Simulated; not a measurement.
# ClF5Mo: molecular dynamics

Aim: follow the molecule's vibrations and see whether its bonds hold. The start is relaxed first. Runs: 47 steps of 2 fs at constant energy, with velocities drawn for 1000 K; 136 steps of 2 fs under a Nosé-Hoover thermostat at 300 K.

Program: an electronic-structure code. Level of theory: RKS B3LYP/def2-SVP. These are calculated values, not measurements.

## Step 1: The structure to begin with

Bond lengths: Mo1–F2 1.770 Å, Mo1–F3 1.770 Å, Mo1–F4 1.770 Å, Mo1–Cl5 2.310 Å, Mo1–F6 1.770 Å, Mo1–F7 1.770 Å. Angles (14 of 15 angles, heavy atoms first): F2–Mo1–F3 90.0°, F2–Mo1–F4 90.0°, F2–Mo1–Cl5 90.0°, F2–Mo1–F6 90.0°, F2–Mo1–F7 180.0°, F3–Mo1–F4 90.0°, F3–Mo1–Cl5 180.0°, F3–Mo1–F6 90.0°, F3–Mo1–F7 90.0°, F4–Mo1–Cl5 90.0°, F4–Mo1–F6 180.0°, F4–Mo1–F7 90.0°, Cl5–Mo1–F6 90.0°, Cl5–Mo1–F7 90.0°.

Structure file:

```xyz
7

Mo    0.0000    0.0000    0.0000
F     0.0000    0.0000    1.7700
F     1.7700    0.0000    0.0000
F     0.0000    1.7700    0.0000
Cl   -2.3100    0.0000    0.0000
F     0.0000   -1.7700    0.0000
F     0.0000    0.0000   -1.7700
```

## Step 2: Preparing the start

input.yaml reads:

```yaml
crystal:
  periodic: [false, false, false]
  atoms:
    - { symbol: Mo, position_ang: [0.0, 0.0, 0.0] }
    - { symbol: F, position_ang: [0.0, 0.0, 1.77] }
    - { symbol: F, position_ang: [1.77, 0.0, 0.0] }
    - { symbol: F, position_ang: [0.0, 1.77, 0.0] }
    - { symbol: Cl, position_ang: [-2.31, 0.0, 0.0] }
    - { symbol: F, position_ang: [0.0, -1.77, 0.0] }
    - { symbol: F, position_ang: [0.0, 0.0, -1.77] }
basis:
  gaussian: { orbitals: def2-SVP }
hamiltonian:
  xc: b3lyp
relax:
  f_tol: 0.02
  max_steps: 40
```

Command:

```console
$ dft run input.yaml --threads 2 --pin off --max-ram 3072MiB --backend cpu --events-out ev --progress --plain --runs-dir out
```

Output (excerpt; [...] marks lines left out):

```text
Warning: RAYON_NUM_THREADS=2 ignored (pool sized by the plan → 2); use --threads N
[...]
Functional definition: B3LYP
[...]
1229 factors; integrals over basis functions are off by at most 5.0e-4 eV
[...]
mean field -27954.11288021 eV, -1027.2947003694 hartree, gradient 4.7e-6 eV, S^2 0.000000; 0 other end points of the search recorded, 0 dependent functions left out
[...]
reference -27954.11319850 eV, -1027.2947120663 hartree; 38, 38 occupied and 81, 81 virtual orbitals, 1229 factors
relax step   1: F+E_penalty+E_count = -27954.11288021 eV  Δ(F+E_penalty+E_count) = +0.000e0 eV  max|allowed force component| = 2.984e0 eV/Å  Δτ_max = 0.0000 Å  (36 SCF iters, accepted)
[...]
relax step   3: F+E_penalty+E_count = -27954.52720428 eV  Δ(F+E_penalty+E_count) = -1.993e-2 eV  max|allowed force component| = 1.245e-1 eV/Å  Δτ_max = 0.0187 Å  (37 SCF iters, accepted)
[...]
relax step   4: F+E_penalty+E_count = -27954.52756888 eV  Δ(F+E_penalty+E_count) = -3.646e-4 eV  max|allowed force component| = 1.772e-2 eV/Å  Δτ_max = 0.0047 Å  (39 SCF iters, accepted)
1229 factors; integrals over basis functions are off by at most 5.7e-4 eV
[...]
mean field -27954.52756888 eV, -1027.3099398971 hartree, gradient 1.1e-5 eV, S^2 0.000000; 1 other end points of the search recorded, 0 dependent functions left out
[...]
reference -27954.52789053 eV, -1027.3099517176 hartree; 38, 38 occupied and 81, 81 virtual orbitals, 1229 factors
Total energy: -27954.52789053 eV, -1027.3099517176 hartree
Atom 0 at    -0.039295     0.000000     0.000000 Å, force    -0.017723     0.000000    -0.000000 eV/Å
Atom 1 at     0.003816    -0.000000     1.833158 Å, force     0.001572     0.000000    -0.013094 eV/Å
Atom 2 at     1.800271     0.000000    -0.000000 Å, force     0.000246    -0.000000    -0.000000 eV/Å
Atom 3 at     0.003816     1.833158     0.000000 Å, force     0.001572    -0.013094     0.000000 eV/Å
Atom 4 at    -2.316240    -0.000000    -0.000000 Å, force     0.011190    -0.000000     0.000000 eV/Å
Atom 5 at     0.003816    -1.833158     0.000000 Å, force     0.001572     0.013094     0.000000 eV/Å
Atom 6 at     0.003816     0.000000    -1.833158 Å, force     0.001572     0.000000     0.013094 eV/Å
Dipole moment:    -0.236630     0.000000     0.000000 e Å
```

It took 2.3 min on 2 threads of Intel Xeon at 2.50GHz (Skylake/Cascade Lake), shared host; peak memory 0.32 GiB.

Step by step:

```tsv
step	energy from step 1 (eV)	largest force component (eV/Å)
1	0.0000	2.9836
2	-0.3944	1.0413
3	-0.4143	0.1245
4	-0.4147	0.0177
```

Step 1 is the start.

After: Bond lengths: Mo1–F2 1.834 Å, Mo1–F3 1.840 Å, Mo1–F4 1.834 Å, Mo1–Cl5 2.277 Å, Mo1–F6 1.834 Å, Mo1–F7 1.834 Å. Angles (14 of 15 angles, heavy atoms first): F2–Mo1–F3 88.7°, F2–Mo1–F4 90.0°, F2–Mo1–Cl5 91.3°, F2–Mo1–F6 90.0°, F2–Mo1–F7 177.3°, F3–Mo1–F4 88.7°, F3–Mo1–Cl5 180.0°, F3–Mo1–F6 88.7°, F3–Mo1–F7 88.7°, F4–Mo1–Cl5 91.3°, F4–Mo1–F6 177.3°, F4–Mo1–F7 90.0°, Cl5–Mo1–F6 91.3°, Cl5–Mo1–F7 91.3°.

## Step 3: Run 1

47 steps of 2 fs at constant energy, with velocities drawn for 1000 K, from the relaxed start.

input.yaml reads:

```yaml
crystal:
  periodic: [false, false, false]
  atoms:
    - { symbol: Mo, position_ang: [-0.039295, 0.0, 0.0] }
    - { symbol: F, position_ang: [0.003816, 0.0, 1.833158] }
    - { symbol: F, position_ang: [1.800271, 0.0, 0.0] }
    - { symbol: F, position_ang: [0.003816, 1.833158, 0.0] }
    - { symbol: Cl, position_ang: [-2.31624, 0.0, 0.0] }
    - { symbol: F, position_ang: [0.003816, -1.833158, 0.0] }
    - { symbol: F, position_ang: [0.003816, 0.0, -1.833158] }
basis:
  gaussian: { orbitals: def2-SVP }
hamiltonian:
  xc: b3lyp
md:
  timestep: 2.0
  n_steps: 47
  ensemble: nve
  temperature: 1000.0
  initial_velocities: maxwell_boltzmann
  seed: 758135
```

Command:

```console
$ dft run input.yaml --threads 2 --pin off --max-ram 3072MiB --backend cpu --events-out ev --progress --plain --runs-dir out
```

Output (excerpt; [...] marks lines left out):

```text
Warning: RAYON_NUM_THREADS=2 ignored (pool sized by the plan → 2); use --threads N
[...]
[... 1 set-up line as earlier in the session ...]
[...]
1231 factors; integrals over basis functions are off by at most 2.6e-4 eV
[...]
mean field -27954.52757234 eV, -1027.3099400242 hartree, gradient 5.1e-5 eV, S^2 0.000000; 0 other end points of the search recorded, 0 dependent functions left out
[...]
reference -27954.52789400 eV, -1027.3099518448 hartree; 38, 38 occupied and 81, 81 virtual orbitals, 1231 factors
md step     0: t =     0.00 fs  T =  1000.0 K  F+E_penalty+E_count = -27954.52757234 eV  E_kin = 0.646300 eV  conserved = -27953.88127235 eV  (34 SCF iters)
[...]
md step    12: t =    24.00 fs  T =   622.3 K  F+E_penalty+E_count = -27954.28117790 eV  E_kin = 0.402218 eV  conserved = -27953.87895992 eV  (38 SCF iters)
[...]
md step    47: t =    94.00 fs  T =   302.1 K  F+E_penalty+E_count = -27954.07142436 eV  E_kin = 0.195252 eV  conserved = -27953.87617275 eV  (36 SCF iters)
Total energy: -27954.07174508 eV, -1027.2931886815 hartree
Atom 0 at    -0.036772     0.033019     0.024171 Å, force    -0.254158    -1.474092    -0.925850 eV/Å
Atom 1 at     0.138272    -0.125603     1.880629 Å, force    -0.404152     0.179396    -1.024144 eV/Å
Atom 2 at     1.780691     0.098769    -0.010306 Å, force     0.672174     0.068189    -0.179418 eV/Å
Atom 3 at    -0.066520     1.795375     0.045157 Å, force    -0.074605     2.637354    -0.141847 eV/Å
Atom 4 at    -2.313467     0.014965    -0.053331 Å, force    -0.149266     0.209940     0.232593 eV/Å
Atom 5 at    -0.074130    -1.729534    -0.069380 Å, force     0.104711    -2.770419     0.601574 eV/Å
Atom 6 at     0.019304    -0.233691    -1.868663 Å, force     0.105296     1.149632     1.437092 eV/Å
Dipole moment:    -0.199610     0.116921     0.085453 e Å
```

Wall time 15 min (2 threads of Intel Xeon at 2.50GHz (Skylake/Cascade Lake), shared host); peak memory 0.33 GiB.

## Step 4: The trajectory

One step in 2; energies are changes from step 0:

```tsv
time (fs)	T (K)	potential energy change (meV/atom)	total energy change (meV/atom)
0.0	1000	0.0	0.00
4.0	841	14.9	0.17
8.0	507	46.2	0.73
12.0	339	62.0	0.90
16.0	440	52.2	0.51
20.0	588	38.3	0.30
24.0	622	35.2	0.33
28.0	533	43.5	0.37
32.0	351	60.4	0.48
36.0	168	77.6	0.73
40.0	142	80.1	0.86
44.0	341	61.4	0.59
48.0	604	36.8	0.22
52.0	699	28.0	0.13
56.0	572	40.0	0.41
60.0	393	56.7	0.71
64.0	347	61.0	0.70
68.0	437	52.6	0.57
72.0	579	39.4	0.47
76.0	694	28.6	0.34
80.0	697	28.2	0.24
84.0	541	42.8	0.37
88.0	320	63.5	0.71
92.0	247	70.3	0.84
94.0	302	65.2	0.73
```

time (fs), T (K) and a bar:
```
      0.0       1000 ##############################
      4.0        841 ########################
      8.0        507 #############
     12.0        339 #######
     16.0        440 ##########
     20.0        588 ################
     24.0        622 #################
     28.0        533 ##############
     32.0        351 #######
     36.0        168 #
     40.0        142 
     44.0        341 #######
     50.0        682 ###################
     54.0        656 ##################
     58.0        474 ############
     62.0        349 #######
     66.0        380 ########
     70.0        506 #############
     74.0        645 ##################
     78.0        715 ####################
     82.0        637 #################
     86.0        425 ##########
     90.0        254 ####
     94.0        302 ######
```

## Step 5: Snapshots as a file

Extended XYZ, with forces in eV/Å:

```xyz
7
time_fs=12.0 T=339 dE=0.4338
Mo   -0.037   -0.026   -0.001   -0.492    0.197   -3.185
F     0.000   -0.020    1.724    0.287    0.110    4.231
F     1.792    0.073   -0.029    0.238   -0.187    0.204
F    -0.042    1.883    0.000    0.017   -1.687    0.130
Cl   -2.323    0.042    0.024    0.146   -0.133   -0.215
F    -0.017   -1.939    0.072    0.037    2.006   -0.353
F     0.085    0.053   -1.806   -0.233   -0.306   -0.812
7
time_fs=24.0 T=622 dE=0.2464
Mo   -0.041   -0.048   -0.033    0.092    0.749    2.028
F     0.014   -0.032    1.841    0.183    0.088   -1.108
F     1.797    0.133   -0.044   -0.206   -0.360    0.340
F    -0.087    1.823    0.008    0.072   -0.906    0.139
Cl   -2.323    0.079    0.039    0.241   -0.292   -0.316
F    -0.036   -1.914    0.119    0.062    1.241   -0.558
F     0.149    0.084   -1.832   -0.444   -0.521   -0.525
7
time_fs=36.0 T=168 dE=0.5430
Mo   -0.043   -0.059   -0.044    0.663    1.510    1.712
F     0.042   -0.038    1.911    0.038    0.015   -2.446
F     1.790    0.167   -0.035   -0.120   -0.441    0.279
F    -0.127    1.714    0.028    0.068    2.231    0.238
Cl   -2.316    0.105    0.043   -0.077   -0.474   -0.316
F    -0.050   -1.818    0.129    0.025   -2.205   -0.254
F     0.180    0.078   -1.889   -0.598   -0.636    0.787
7
time_fs=48.0 T=604 dE=0.2574
Mo   -0.037   -0.051   -0.032   -0.031    0.630   -0.063
F     0.073   -0.043    1.820    0.014   -0.039   -0.417
F     1.777    0.171   -0.007    0.405   -0.245    0.047
F    -0.161    1.740    0.062    0.251    1.465   -0.031
Cl   -2.311    0.112    0.034   -0.173   -0.510   -0.281
F    -0.063   -1.848    0.116    0.004   -0.889   -0.372
F     0.170    0.027   -1.895   -0.470   -0.413    1.117
7
time_fs=58.0 T=474 dE=0.3440
Mo   -0.033   -0.036   -0.022   -0.930    0.263   -1.912
F     0.101   -0.050    1.722    0.114   -0.155    3.146
F     1.786    0.159    0.020    0.389   -0.070   -0.216
F    -0.175    1.845    0.090    0.475   -1.154   -0.333
Cl   -2.312    0.103    0.019    0.002   -0.393   -0.190
F    -0.073   -1.928    0.087    0.077    1.650   -0.400
F     0.136   -0.039   -1.843   -0.127   -0.141   -0.096
7
time_fs=70.0 T=506 dE=0.3228
Mo   -0.037   -0.013   -0.026   -0.017    0.353    1.928
F     0.138   -0.068    1.778   -0.257   -0.184    0.620
F     1.814    0.140    0.037   -0.514   -0.031   -0.413
F    -0.163    1.897    0.101    0.428   -1.955   -0.443
Cl   -2.312    0.079   -0.006    0.082   -0.205   -0.022
F    -0.080   -1.922    0.027    0.100    1.940   -0.068
F     0.087   -0.127   -1.798    0.177    0.083   -1.602
7
time_fs=82.0 T=637 dE=0.2363
Mo   -0.042    0.013   -0.011    0.882   -0.357    1.462
F     0.157   -0.098    1.888   -0.563    0.048   -1.858
F     1.812    0.119    0.026   -0.507    0.015   -0.342
F    -0.120    1.826    0.082    0.136    0.488   -0.239
Cl   -2.311    0.047   -0.033   -0.128   -0.001    0.137
F    -0.080   -1.793   -0.037    0.069   -0.922    0.461
F     0.049   -0.206   -1.843    0.112    0.729    0.380
7
time_fs=94.0 T=302 dE=0.4561
Mo   -0.037    0.033    0.024   -0.254   -1.474   -0.926
F     0.138   -0.126    1.881   -0.404    0.179   -1.024
F     1.781    0.099   -0.010    0.672    0.068   -0.179
F    -0.067    1.795    0.045   -0.075    2.637   -0.142
Cl   -2.313    0.015   -0.053   -0.149    0.210    0.233
F    -0.074   -1.730   -0.069    0.105   -2.770    0.602
F     0.019   -0.234   -1.869    0.105    1.150    1.437
```

Reading of run 1. The temperature starts at 1000 K and averages 506 K in the second half, where it ranges from 247 to 715 K. About half is expected from a start at a minimum: kinetic energy passes into potential energy until both shares match. The total energy strays from its start by at most 0.92 meV/atom, 2.0 % of the mean kinetic energy, fair for a step of 2 fs. The bonds all hold.

(Continued in part 2 of 2.)
